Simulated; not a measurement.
# CH2BClLiSi: the cost of one run

The runs use an electronic-structure code; RKS PBE0-D4/def2-SVP.

### Step 1. The system as given

SMILES `[SiH]#CBCl`, 6 atoms, charge 0, spin multiplicity 1.

Atoms are counted from 1 here; the program's logs count them from 0.

Bond lengths: Si1–C2 1.701 Å, Si1–H5 1.515 Å, C2–B3 1.480 Å, B3–Cl4 1.771 Å, B3–H6 1.221 Å. Angles: C2–Si1–H5 109.6°, Si1–C2–B3 164.1°, C2–B3–Cl4 123.8°, C2–B3–H6 117.9°, Cl4–B3–H6 118.3°.

Coordinates:

```xyz
6
CH2BClSi
Si   -1.3117    0.8150   -1.2625
C    -0.1711    0.1981   -0.1614
B     0.6841   -0.6965    0.6500
Cl    0.6559   -2.4628    0.5294
H    -1.3172    2.3281   -1.1958
H     1.4600   -0.1819    1.4402
```

This geometry comes from a loose relaxation at PBE in a small basis, which is not shown.

### Step 4. The grid

The probe is moved over a plane parallel to the molecule's main plane, 1.70 Å above it (x and y are the axes of that plane, centred on the molecule).

First coordinate, x of the probe's Li atom: 17 values from −4.64 Å. Second coordinate, y of the probe's Li atom: 11 values from −2.90 Å.

Nothing else is relaxed (molecule and probe rigid). Energies count from molecule and probe far apart, each relaxed in its own basis (no counterpoise correction). Points are written as (first, second).

The probe Li+ moves over a plane: parallel to the molecule's main plane, 1.70 Å above it. The molecule is turned into the frame of its main axes, as the inputs below show.

(The set-up runs are not shown.)

### Step 5. The run at (−2.32 Å, −1.74 Å)

Contents of input.yaml:

```yaml
crystal:
  periodic: [false, false, false]
  atoms:
    - { symbol: Si, position_ang: [2.176285, -0.408324, -9.0e-06] }
    - { symbol: C, position_ang: [0.650998, 0.33488, 2.1e-05] }
    - { symbol: B, position_ang: [-0.788883, 0.656521, -1.4e-05] }
    - { symbol: Cl, position_ang: [-2.0384, -0.583076, 2.0e-06] }
    - { symbol: H, position_ang: [3.143737, 0.745873, -0.000145] }
    - { symbol: H, position_ang: [-1.112822, 1.822486, -9.2e-05] }
    - { symbol: Li, position_ang: [-2.32, -1.74, 1.7] }
total_charge: 1
basis:
  gaussian: { orbitals: def2-SVP }
hamiltonian:
  xc: pbe0
  dispersion: d4
output:
  forces: true
```

Run with:

```bash
$ dft run input.yaml --threads 1 --pin off --max-ram 2560MiB --backend cpu --events-out ev --progress --plain --runs-dir out
```

**Question.** How long does this run take on 1 thread of Arm Neoverse V1, shared host, and how much memory does it need?

About 3.5 s, with a peak of 0.15 GiB.
